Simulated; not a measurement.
**Si65 defect cell: single point**

The task, for Si65 defect cell: one run (single point).

Computed with the unnamed code (DFT HSE06, scalar-relativistic, plane waves, PAW, unless a step's input says otherwise).

## Step 1: The system as given

The structure is orthorhombic, space group Cmm2 (No. 35). Conventional cell: a = 15.472 Å, b = 15.472 Å, c = 10.940 Å, α = 90.00°, β = 90.00°, γ = 90.00°. Around Si (site symmetry 2) lie 4 Si at 2.36 to 2.37 Å. Si (site symmetry m) has 4 Si at 2.33 to 2.38 Å as nearest neighbours. Around Si (site symmetry 1) lie 4 Si at 2.37 to 2.38 Å. Si (site symmetry m) is surrounded by 4 Si at 2.34 to 2.49 Å. Si (site symmetry m) is surrounded by 4 Si at 2.36 to 2.37 Å. Si (site symmetry mm2) has 4 Si at 2.34 to 2.37 Å as nearest neighbours. Si (site symmetry 1) has 4 Si at 2.36 to 2.37 Å as nearest neighbours. Around Si (site symmetry 2) lie 4 Si at 2.36 Å. Only part of the 26 independent sites is listed.

Structure file:

```cif
data_structure
_symmetry_space_group_name_H-M 'Cmm2'
_symmetry_Int_Tables_number 35
_cell_length_a 15.4721
_cell_length_b 15.4721
_cell_length_c 10.9404
_cell_angle_alpha 90.000
_cell_angle_beta 90.000
_cell_angle_gamma 90.000
_cell_volume 2618.99
loop_
_atom_site_label
_atom_site_type_symbol
_atom_site_symmetry_multiplicity
_atom_site_Wyckoff_symbol
_atom_site_fract_x
_atom_site_fract_y
_atom_site_fract_z
_atom_site_occupancy
Si1 Si 4 c 0.25000 0.25000 0.00073 1
Si2 Si 4 d 0.24405 0.50000 0.99504 1
Si3 Si 8 f 0.37201 0.37577 0.25104 1
Si4 Si 4 d 0.42108 0.50000 0.06972 1
Si5 Si 4 e 0.00000 0.25154 0.99695 1
Si6 Si 2 b 0.00000 0.50000 0.00158 1
Si7 Si 8 f 0.12504 0.37463 0.25054 1
Si8 Si 4 c 0.25000 0.25000 0.50230 1
Si9 Si 4 d 0.24971 0.50000 0.50094 1
Si10 Si 8 f 0.87513 0.87402 0.74921 1
Si11 Si 2 a 0.00000 0.00000 0.50167 1
Si12 Si 4 e 0.00000 0.24970 0.49858 1
Si13 Si 2 b 0.00000 0.50000 0.49944 1
Si14 Si 8 f 0.12409 0.37491 0.74903 1
Si15 Si 8 f 0.24845 0.37593 0.12306 1
Si16 Si 4 d 0.37499 0.50000 0.37707 1
Si17 Si 4 e 0.00000 0.13309 0.13297 1
Si18 Si 4 e 0.00000 0.37473 0.12610 1
Si19 Si 8 f 0.12619 0.25038 0.37622 1
Si20 Si 4 d 0.12506 0.50000 0.37459 1
Si21 Si 8 f 0.24981 0.37512 0.62577 1
Si22 Si 4 d 0.36826 0.50000 0.86914 1
Si23 Si 4 e 0.00000 0.12545 0.62482 1
Si24 Si 4 e 0.00000 0.37423 0.62312 1
Si25 Si 8 f 0.12573 0.25032 0.87444 1
Si26 Si 4 d 0.12053 0.50000 0.87296 1
```

## Step 2: Single point: Si65 defect cell, no spin

File input.yaml:

```yaml
crystal:
  lattice:
    - [10.940434, 0.0, 0.0]
    - [0.0, 10.940434, 0.0]
    - [0.0, 0.0, 10.940434]
  atoms:
    - { symbol: Si, position: [0.5, 0.0, 0.000734] }
    - { symbol: Si, position: [0.744054, 0.255946, 0.995036] }
    - { symbol: Si, position: [0.747776, 0.00376, 0.251043] }
    - { symbol: Si, position: [0.921082, 0.078918, 0.069722] }
    - { symbol: Si, position: [0.251542, 0.251542, 0.996946] }
    - { symbol: Si, position: [0.5, 0.5, 0.001577] }
    - { symbol: Si, position: [0.748458, 0.748458, 0.996946] }
    - { symbol: Si, position: [0.252224, 0.99624, 0.251043] }
    - { symbol: Si, position: [0.499673, 0.24959, 0.250539] }
    - { symbol: Si, position: [0.75041, 0.500327, 0.250539] }
    - { symbol: Si, position: [0.5, 0.0, 0.502297] }
    - { symbol: Si, position: [0.749712, 0.250288, 0.500944] }
    - { symbol: Si, position: [0.749158, 0.99889, 0.749206] }
    - { symbol: Si, position: [0.0, 0.5, 0.000734] }
    - { symbol: Si, position: [0.255946, 0.744054, 0.995036] }
    - { symbol: Si, position: [0.99624, 0.252224, 0.251043] }
    - { symbol: Si, position: [0.24959, 0.499673, 0.250539] }
    - { symbol: Si, position: [0.500327, 0.75041, 0.250539] }
    - { symbol: Si, position: [0.0, 0.0, 0.501671] }
    - { symbol: Si, position: [0.249699, 0.249699, 0.498583] }
    - { symbol: Si, position: [0.5, 0.5, 0.499439] }
    - { symbol: Si, position: [0.750301, 0.750301, 0.498583] }
    - { symbol: Si, position: [0.250842, 0.00111, 0.749206] }
    - { symbol: Si, position: [0.498993, 0.250822, 0.749032] }
    - { symbol: Si, position: [0.749178, 0.501007, 0.749032] }
    - { symbol: Si, position: [0.00376, 0.747776, 0.251043] }
    - { symbol: Si, position: [0.0, 0.5, 0.502297] }
    - { symbol: Si, position: [0.250288, 0.749712, 0.500944] }
    - { symbol: Si, position: [0.00111, 0.250842, 0.749206] }
    - { symbol: Si, position: [0.250822, 0.498993, 0.749032] }
    - { symbol: Si, position: [0.501007, 0.749178, 0.749032] }
    - { symbol: Si, position: [0.99889, 0.749158, 0.749206] }
    - { symbol: Si, position: [0.624386, 0.127481, 0.123063] }
    - { symbol: Si, position: [0.872519, 0.375614, 0.123063] }
    - { symbol: Si, position: [0.874993, 0.125007, 0.377072] }
    - { symbol: Si, position: [0.133086, 0.133086, 0.132966] }
    - { symbol: Si, position: [0.374729, 0.374729, 0.126099] }
    - { symbol: Si, position: [0.625271, 0.625271, 0.126099] }
    - { symbol: Si, position: [0.866914, 0.866914, 0.132966] }
    - { symbol: Si, position: [0.37657, 0.124196, 0.376219] }
    - { symbol: Si, position: [0.625065, 0.374935, 0.37459] }
    - { symbol: Si, position: [0.875804, 0.62343, 0.376219] }
    - { symbol: Si, position: [0.624926, 0.12531, 0.625771] }
    - { symbol: Si, position: [0.87469, 0.375074, 0.625771] }
    - { symbol: Si, position: [0.86826, 0.13174, 0.869141] }
    - { symbol: Si, position: [0.127481, 0.624386, 0.123063] }
    - { symbol: Si, position: [0.375614, 0.872519, 0.123063] }
    - { symbol: Si, position: [0.124196, 0.37657, 0.376219] }
    - { symbol: Si, position: [0.374935, 0.625065, 0.37459] }
    - { symbol: Si, position: [0.62343, 0.875804, 0.376219] }
    - { symbol: Si, position: [0.125455, 0.125455, 0.624817] }
    - { symbol: Si, position: [0.37423, 0.37423, 0.623123] }
    - { symbol: Si, position: [0.62577, 0.62577, 0.623123] }
    - { symbol: Si, position: [0.874545, 0.874545, 0.624817] }
    - { symbol: Si, position: [0.376053, 0.124593, 0.874438] }
    - { symbol: Si, position: [0.620528, 0.379472, 0.872963] }
    - { symbol: Si, position: [0.875407, 0.623947, 0.874438] }
    - { symbol: Si, position: [0.125007, 0.874993, 0.377072] }
    - { symbol: Si, position: [0.12531, 0.624926, 0.625771] }
    - { symbol: Si, position: [0.375074, 0.87469, 0.625771] }
    - { symbol: Si, position: [0.124593, 0.376053, 0.874438] }
    - { symbol: Si, position: [0.379472, 0.620528, 0.872963] }
    - { symbol: Si, position: [0.623947, 0.875407, 0.874438] }
    - { symbol: Si, position: [0.13174, 0.86826, 0.869141] }
    - { symbol: Si, position: [0.078918, 0.921082, 0.069722] }
scf:
  occupations: { method: gaussian, width: 0.02 }
output:
  forces: true
  stress: false
  eigenvalues: true
hamiltonian:
  xc: hse06
kpoints:
  mp_grid: { grid: [2, 2, 2], shift: [0.5, 0.5, 0.5] }
```

Run with:

```console
$ dft run input.yaml --threads 8 --pin off --max-ram 24576MiB --backend cpu --events-out ev --progress --plain --runs-dir out
```

Log:

```text
Warning: RAYON_NUM_THREADS=8 ignored (pool sized by the plan → 8); use --threads N
Engine: dft, x86_64-unknown-linux-gnu
Pseudopotentials: kind: paw
Pseudopotential: Si, paw, valence charge 4, recommended cutoff 420 eV (normal), Si.paw
Functional definition: HSE06
  parameter a = 0.25
  parameter omega = 0.11/bohr
  exchange = pbe_x - a*pbe_x_sr(omega) + a*exact_x_sr(omega)
  correlation = pbe_c
Crystal: 65 atoms, lattice volume = 1309.494 Å³
Basis set: ecut = 420 eV, 25677 PW (Γ), exchange–correlation on 150×150×150 points (8 copies of the dense FFT grid, shifted against one another)
Bands: 195, of which v1, the nominal top of the filled ones, is band 130 counted from 1 (129 counted from 0)
Symmetry: 4 space group operations
Space group: Cmm2 (ITA 35), of the structure as read, at distance tolerance 1.1e-4 Å
k-points: 2 of 8 (time reversal used)
Non-local potential: Si, projectors of the file, l = 0: 2, l = 1: 2, l = 2: 2
PAW form: soft (Blöchl's): semilocal exchange-correlation on the pseudo side does not see the compensation charge
PAW frozen core: Si, regenerated for the run's functional, and the local potential with it (the file was generated under x = pbe(κ = 0.804, μ = 0.2195149727645171), c = pbe(β = 0.06672455060314922))
PAW one-centre angular grid: Si, 110 points (default); XC on 64 Gauss nodes
Initial density: superposition of atomic densities (neutral atoms: chi_scale 0, normalization atom), corrected by the library's trained network
Initial wavefunctions: pseudopotential atomic-orbital guess
Functional: x = pbe(κ = 0.804, μ = 0.2195149727645171), c = pbe(β = 0.06672455060314922), warm-up for x = pbe(κ = 0.804, μ = 0.2195149727645171) + 0.25 (exact − pbe) at short range (hse, ω = 0.20786987370883472 Å⁻¹), c = pbe(β = 0.06672455060314922); HSE06 as pw.x's `hse` composes it (authors' and Libxc's form: `xc: wpbeh`)
SCF iter   1: F=—  HF=-41323.877333 eV  |F-HF|=—  |Δ(HF+E_count)|=         —  Δρ=2.34e-3  dr2=1.71e-1  ethr=1.77e-3  ⟨swp⟩=16.5  Hψ=2357  notcnv=0
preconditioner: auto → none  [insulator: Δε(μ)=0.667 eV  Ē_g=7.768 eV  σ=0.020 eV  W_gap=1.00  n_scr=202 (ndim 8)  ℏωp=16.5 eV  f_vac=0.000  D(μ)=0.00/eV (n_scr^D=0)]
SCF iter   2: F=—  HF=-41323.857071 eV  |F-HF|=—  |Δ(HF+E_count)|=   2.03e-2  Δρ=9.74e-4  dr2=3.15e-2  ethr=6.56e-5  ⟨swp⟩=7.5  Hψ=1176  notcnv=0
SCF iter   3: F=—  HF=-41323.854344 eV  |F-HF|=—  |Δ(HF+E_count)|=   2.73e-3  Δρ=4.49e-4  dr2=4.53e-3  ethr=1.21e-5  ⟨swp⟩=5.0  Hψ=998  notcnv=0
SCF iter   4: F=—  HF=-41323.854530 eV  |F-HF|=—  |Δ(HF+E_count)|=   1.86e-4  Δρ=2.13e-4  dr2=8.81e-4  ethr=1.74e-6  ⟨swp⟩=3.0  Hψ=657  notcnv=0
iter 5 solved again at ethr=2.39e-8 eV; its pass at ethr=3.39e-7 eV (dr2=6.21e-5 eV) is discarded
SCF iter   5: F=—  HF=-41323.854622 eV  |F-HF|=—  |Δ(HF+E_count)|=   9.22e-5  Δρ=5.94e-5  dr2=5.04e-5  ethr=2.39e-8  ⟨swp⟩=4.0  Hψ=1556  notcnv=0
eigensolver tolerance schedule: the retry pair's looser diagonalisation over-reported the residual by 0.23 of it (diagonalisation noise at 0.25 of the residual, at the tolerance the schedule requests for it); recorded, not acted on — ethr = c·dr2/N_el stays at c = 1.0e-1
SCF iter   6: F=-41323.854642 eV  HF=-41323.854642 eV  |F-HF|=2.05e-7  |Δ(HF+E_count)|=   1.93e-5  Δρ=1.50e-5  dr2=4.04e-6  ethr=1.94e-8  ⟨swp⟩=3.0  Hψ=709  notcnv=0
SCF 1 stopped early in 6 iterations: F = -41323.854642 eV  dr2 = 4.04e-6
Initial density: handed on by an earlier stage of this run
Initial wavefunctions: those handed on with the density
Functional: x = pbe(κ = 0.804, μ = 0.2195149727645171) + 0.25 (exact − pbe) at short range (hse, ω = 0.20786987370883472 Å⁻¹), c = pbe(β = 0.06672455060314922); HSE06 as pw.x's `hse` composes it (authors' and Libxc's form: `xc: wpbeh`)
Exchange kernel: α = 0.2500, screened, ω = 0.2079 Å⁻¹, Wigner–Seitz truncation, v(0) = 1046.3765 eV·Å³, q-mesh 2×2×2, nearest image of the exchange supercell L = 21.88 Å, pair-density grid 48×48×48, without the augmentation charges, whose exchange is taken in its separable form by FFT convolution over the k-point mesh (sized by the pseudopotential files, 75×75×75 at the most), smooth part of the exact exchange by density-matrix convolution
Frozen-core exchange: fock
SCF iter   1: F=—  HF=-41354.787426 eV  |F-HF|=—  |Δ(HF+E_count)|=         —  Δρ=3.07e-3  dr2=1.00e-1  ethr=1.56e-8  ⟨swp⟩=16.0  Hψ=3110  notcnv=0
preconditioner: auto → none  [insulator: Δε(μ)=1.001 eV  Ē_g=8.988 eV  σ=0.020 eV  W_gap=1.00  n_scr=202 (ndim 8)  ℏωp=16.5 eV  f_vac=0.000  D(μ)=0.00/eV (n_scr^D=0)]
SCF iter   2: F=—  HF=-41354.748583 eV  |F-HF|=—  |Δ(HF+E_count)|=   3.88e-2  Δρ=1.41e-3  dr2=2.98e-2  ethr=1.56e-8  ⟨swp⟩=6.0  Hψ=1595  notcnv=0
SCF iter   3: F=—  HF=-41354.853422 eV  |F-HF|=—  |Δ(HF+E_count)|=   1.05e-1  Δρ=8.04e-4  dr2=2.60e-2  ethr=1.56e-8  ⟨swp⟩=6.0  Hψ=1753  notcnv=0
[... 1 line left out ...]
SCF iter   5: F=—  HF=-41354.849343 eV  |F-HF|=—  |Δ(HF+E_count)|=   1.36e-2  Δρ=3.94e-4  dr2=1.00e-2  ethr=1.56e-8  ⟨swp⟩=6.0  Hψ=1760  notcnv=0
SCF iter   6: F=—  HF=-41354.847647 eV  |F-HF|=—  |Δ(HF+E_count)|=   1.70e-3  Δρ=1.30e-4  dr2=1.05e-3  ethr=1.56e-8  ⟨swp⟩=5.0  Hψ=1197  notcnv=0
SCF iter   7: F=—  HF=-41354.850735 eV  |F-HF|=—  |Δ(HF+E_count)|=   3.09e-3  Δρ=1.36e-4  dr2=3.52e-4  ethr=1.56e-8  ⟨swp⟩=5.0  Hψ=1338  notcnv=0
SCF iter   8: F=-41354.850627 eV  HF=-41354.850636 eV  |F-HF|=8.63e-6  |Δ(HF+E_count)|=   9.92e-5  Δρ=2.41e-5  dr2=3.29e-5  ethr=1.56e-8  ⟨swp⟩=4.0  Hψ=924  notcnv=0
SCF 2 stopped early in 8 iterations: F = -41354.850627 eV  dr2 = 3.29e-5
  Residual-converged pass: ⟨swp⟩=4.0  Hψ=1077  notcnv=0  max |occ|·‖R‖ = 4.6e-6 eV (tolerance 6.7e-6 eV)  dr2=3.28e-5  dr2_onsite=7.48e-8  max |Δocc| = 9.1e-292
hybrid outer 1: dexx = +1.313e-1 eV, tail = 1.02e-4 eV
Exchange kernel: α = 0.2500, screened, ω = 0.2079 Å⁻¹, Wigner–Seitz truncation, v(0) = 1046.3765 eV·Å³, q-mesh 2×2×2, nearest image of the exchange supercell L = 21.88 Å, pair-density grid 48×48×48, without the augmentation charges, whose exchange is taken in its separable form by FFT convolution over the k-point mesh (sized by the pseudopotential files, 75×75×75 at the most), smooth part of the exact exchange by density-matrix convolution
Frozen-core exchange: fock
SCF iter   1: F=—  HF=-41354.850047 eV  |F-HF|=—  |Δ(HF+E_count)|=         —  Δρ=2.18e-5  dr2=1.47e-5  ethr=1.97e-7  ⟨swp⟩=7.5  Hψ=1119  notcnv=0
preconditioner: auto → none  [insulator: Δε(μ)=1.027 eV  Ē_g=9.005 eV  σ=0.020 eV  W_gap=1.00  n_scr=202 (ndim 8)  ℏωp=16.5 eV  f_vac=0.000  D(μ)=0.00/eV (n_scr^D=0)]
SCF iter   2: F=—  HF=-41354.850044 eV  |F-HF|=—  |Δ(HF+E_count)|=   2.98e-6  Δρ=7.15e-6  dr2=9.51e-7  ethr=5.25e-9  ⟨swp⟩=3.0  Hψ=746  notcnv=0
SCF iter   3: F=—  HF=-41354.850047 eV  |F-HF|=—  |Δ(HF+E_count)|=   2.69e-6  Δρ=5.76e-6  dr2=1.23e-6  ethr=2.46e-10  ⟨swp⟩=5.0  Hψ=1143  notcnv=0
SCF iter   4: F=—  HF=-41354.850046 eV  |F-HF|=—  |Δ(HF+E_count)|=   1.97e-7  Δρ=1.37e-6  dr2=1.63e-7  ethr=2.46e-10  ⟨swp⟩=4.0  Hψ=745  notcnv=0
SCF iter   5: F=—  HF=-41354.850046 eV  |F-HF|=—  |Δ(HF+E_count)|=   2.10e-8  Δρ=7.36e-7  dr2=4.12e-8  ethr=5.50e-11  ⟨swp⟩=3.0  Hψ=809  notcnv=0
SCF iter   6: F=-41354.850047 eV  HF=-41354.850047 eV  |F-HF|=1.58e-8  |Δ(HF+E_count)|=   9.55e-8  Δρ=7.69e-7  dr2=1.99e-8  ethr=1.15e-11  ⟨swp⟩=6.0  Hψ=1059  notcnv=0
SCF 3 converged in 6 iterations: F = -41354.850047 eV  dr2 = 1.99e-8
  Residual-converged pass: ⟨swp⟩=3.0  Hψ=653  notcnv=0  max |occ|·‖R‖ = 2.5e-6 eV (tolerance 2.5e-6 eV)  dr2=1.99e-8  dr2_onsite=1.55e-10  max |Δocc| = 8.8e-296
hybrid outer 2: dexx = +3.544e-6 eV, tail = 5.46e-8 eV, Δε = 5.13e-4 eV (about 1.38e-5 eV left of the loop's levels), ΔF = 2.32e-3 eV/Å (tail 2.55e-4)
hybrid SCF converged: 2 outer / 14 inner (+6 warm-up), last move |dexx| = 3.54e-6 eV, tail = 5.46e-8 eV
Stability not checked: this state was not tested for a lower state beside it, because the functional holds exact exchange (a hybrid, or Hartree-Fock), whose exchange loop this test does not read (fock_operator; see scf.lower_state_search)
Free energy (F): -41354.850047 eV
Frozen-core exchange: fock
Harris-Foulkes:  -41354.850047 eV  (|F-HF|=1.58e-8)
Internal energy: -41354.850047 eV  (E = F + TS)
E sigma→0 (E₀):  -41354.850047 eV
Fermi energy:    6.450812 eV
--- Per-component energies (eV) ---
  E_band       = 73.125118
  E_kinetic    = 2616.641184
  E_local      = -1779.153321  (includes V_loc(G=0)·N_el)
  E_nonlocal   = 1640.312565
  E_hartree    = 501.835736
  E_xc         = -2921.998372
  E_vxc        = -2478.729388  (∫ρ·V_xc dr)
  E_exx        = -360.682410  (= α·E_x^exact, valence–valence)
  E_paw        = -33651.887895  (= ΣΔE_a)
  E_vpaw       = -208.252520  (= ΣTr[D̂ρ^β])
  E_aug_tail   = 0.000412  (compensation charges beyond the density's cutoff)
  E_ewald      = -7396.075384
  E_core_change = -3.842562  (= ΣΔE_core)
  E_smearing   = -0.000000  (= −TS)
  E_closure    = -0.000001  (closes the sum)
  Σ components = -41354.850047   (vs F -41354.850047, Δ=7.28e-12)
--- Forces (eV/Å), atoms counted from 1 ---
  atom   1  Si    -0.00000000    -0.00000000    -0.01164783
  atom   2  Si    -0.02195303     0.02195303    -0.04765444
  atom   3  Si    -0.00819214    -0.03124549     0.01534744
  atom   4  Si     0.11694885    -0.11694885    -0.12746361
  atom   5  Si    -0.01560091    -0.01560091     0.00251169
  atom   6  Si     0.00000000    -0.00000000    -0.03008097
  atom   7  Si     0.01560091     0.01560091     0.00251169
  atom   8  Si     0.00819214     0.03124549     0.01534744
  atom   9  Si    -0.00151907     0.00092152    -0.00265975
  atom  10  Si    -0.00092152     0.00151907    -0.00265975
  atom  11  Si     0.00000000    -0.00000000    -0.00967837
  atom  12  Si    -0.00038468     0.00038468    -0.00053218
  atom  13  Si    -0.00467741     0.00953987     0.01243706
  atom  14  Si     0.00000000    -0.00000000    -0.01164783
  atom  15  Si     0.02195303    -0.02195303    -0.04765444
  atom  16  Si     0.03124549     0.00819214     0.01534744
  atom  17  Si     0.00092152    -0.00151907    -0.00265975
  atom  18  Si     0.00151907    -0.00092152    -0.00265975
  atom  19  Si     0.00000000    -0.00000000    -0.00560867
  atom  20  Si     0.00199686     0.00199686    -0.00533772
  atom  21  Si     0.00000000    -0.00000000    -0.00201502
  atom  22  Si    -0.00199686    -0.00199686    -0.00533772
  atom  23  Si     0.00467741    -0.00953987     0.01243706
  atom  24  Si     0.00778221     0.00381707     0.00660213
  atom  25  Si    -0.00381707    -0.00778221     0.00660213
  atom  26  Si    -0.03124549    -0.00819214     0.01534744
  atom  27  Si    -0.00000000     0.00000000    -0.00967837
  atom  28  Si     0.00038468    -0.00038468    -0.00053218
  atom  29  Si    -0.00953987     0.00467741     0.01243706
  atom  30  Si     0.00381707     0.00778221     0.00660213
  atom  31  Si    -0.00778221    -0.00381707     0.00660213
  atom  32  Si     0.00953987    -0.00467741     0.01243706
  atom  33  Si    -0.00111076    -0.00465379     0.01073384
  atom  34  Si     0.00465379     0.00111076     0.01073384
  atom  35  Si    -0.00040650     0.00040650    -0.01633245
  atom  36  Si    -0.00199639    -0.00199639     0.05111212
  atom  37  Si     0.00711497     0.00711497     0.00066366
  atom  38  Si    -0.00711497    -0.00711497     0.00066366
  atom  39  Si     0.00199639     0.00199639     0.05111212
  atom  40  Si    -0.00162703    -0.02049225     0.00866953
  atom  41  Si    -0.00085728     0.00085728     0.00062717
  atom  42  Si     0.02049225     0.00162703     0.00866953
  atom  43  Si    -0.00154177    -0.00993459    -0.00112467
  atom  44  Si     0.00993459     0.00154177    -0.00112467
  atom  45  Si    -0.03247950     0.03247950     0.06559850
  atom  46  Si    -0.00465379    -0.00111076     0.01073384
  atom  47  Si     0.00111076     0.00465379     0.01073384
  atom  48  Si    -0.02049225    -0.00162703     0.00866953
  atom  49  Si     0.00085728    -0.00085728     0.00062717
  atom  50  Si     0.00162703     0.02049225     0.00866953
  atom  51  Si    -0.00061618    -0.00061618     0.00005066
  atom  52  Si    -0.00283083    -0.00283083     0.00251287
  atom  53  Si     0.00283083     0.00283083     0.00251287
  atom  54  Si     0.00061618     0.00061618     0.00005066
  atom  55  Si    -0.00421680     0.00208300    -0.00399585
  atom  56  Si     0.00540680    -0.00540680     0.02239697
  atom  57  Si    -0.00208300     0.00421680    -0.00399585
  atom  58  Si     0.00040650    -0.00040650    -0.01633245
  atom  59  Si    -0.00993459    -0.00154177    -0.00112467
  atom  60  Si     0.00154177     0.00993459    -0.00112467
  atom  61  Si     0.00208300    -0.00421680    -0.00399585
  atom  62  Si    -0.00540680     0.00540680     0.02239697
  atom  63  Si     0.00421680    -0.00208300    -0.00399585
  atom  64  Si     0.03247950    -0.03247950     0.06559850
  atom  65  Si    -0.11694885     0.11694885    -0.12746361
  max |Σ_I F_I| component: 1.17e-5 eV/Å
--- Band table (eV) ---
  k-point 0: bands = ["-7.4089", "-6.8441", "-6.6449", "-6.5468", "-6.1758", "-6.0611", "-6.0005", "-5.6401", "-5.5531", "-5.4963", "-5.3933", "-5.1061", "-5.0722", "-5.0139", "-4.9763", "-4.9268", "-4.8975", "-4.7609", "-4.7356", "-4.7320", "-4.2879", "-4.2152", "-4.1597", "-3.9013", "-3.8647", "-3.7514", "-3.6359", "-3.6172", "-3.5913", "-3.5893", "-3.5476", "-3.5424", "-2.3717", "-2.1019", "-1.9083", "-1.8947", "-1.8654", "-1.8499", "-1.7989", "-1.7528", "-1.7378", "-1.7236", "-1.6959", "-1.5528", "-1.5130", "-1.4965", "-1.4512", "-0.8848", "-0.7968", "-0.7291", "-0.6748", "-0.6452", "-0.6008", "-0.5263", "0.1840", "0.2724", "0.3449", "0.3757", "0.6226", "0.6930", "0.8374", "1.1365", "1.2569", "1.3876", "1.4136", "1.4453", "1.4558", "1.4874", "1.5582", "1.7965", "1.9368", "1.9874", "2.0373", "2.1229", "2.1429", "2.1899", "2.2198", "2.2261", "2.2633", "2.2774", "2.3892", "2.4402", "2.4968", "2.5651", "2.5701", "2.6148", "2.7490", "2.7692", "2.8432", "2.8534", "2.8913", "2.9043", "2.9880", "3.2107", "3.2460", "3.2688", "3.2762", "3.3444", "3.3665", "3.4046", "3.4264", "3.4405", "3.6183", "3.6450", "3.6670", "3.7210", "3.7235", "3.7457", "3.7716", "3.7915", "3.8784", "4.0361", "4.0446", "4.0888", "4.1988", "4.3316", "4.3342", "4.4009", "4.4012", "4.4658", "4.4954", "4.6287", "4.6338", "4.9143", "4.9725", "4.9743", "5.3951", "5.4933", "5.8226", "5.8240", "7.1373", "7.2624", "7.4040", "7.5638", "7.7319", "7.7670", "7.9901", "8.0278", "8.1266", "8.1905", "8.3829", "8.3915", "8.4400", "8.4678", "8.5449", "8.5651", "8.5773", "8.6039", "8.6471", "8.7237", "8.7496", "8.8076", "8.8735", "8.9605", "9.0053", "9.0611", "9.0907", "9.0958", "9.1815", "9.2299", "9.2587", "9.3000", "9.3184", "9.3597", "9.3747", "9.4325", "9.4727", "9.5369", "9.6768", "9.7502", "9.7704", "9.8737", "9.8749", "9.9756", "9.9998", "10.0218", "10.0639", "10.0662", "10.1097", "10.1403", "10.1933", "10.2051", "10.2451", "10.2688", "10.2820", "10.3172", "10.3549", "10.3919", "10.4389", "10.5423", "10.5452", "10.6281", "10.6872", "10.7468", "10.8177"]
[... 1 line left out ...]
```

Run time: 4.4 min. Hardware: 8 threads of Intel Xeon Platinum 8259CL at 2.50GHz (Skylake/Cascade Lake), shared host; peak memory 15 GiB.

## Step 3: Summary of results

| step | energy (eV) | gap on the mesh (eV) | time |
| --- | --- | --- | --- |
| 2 | -41354.850 | 1.03 | 4.4 min |

What this shows: The values hold for the settings typed; their convergence was not tested in this session.
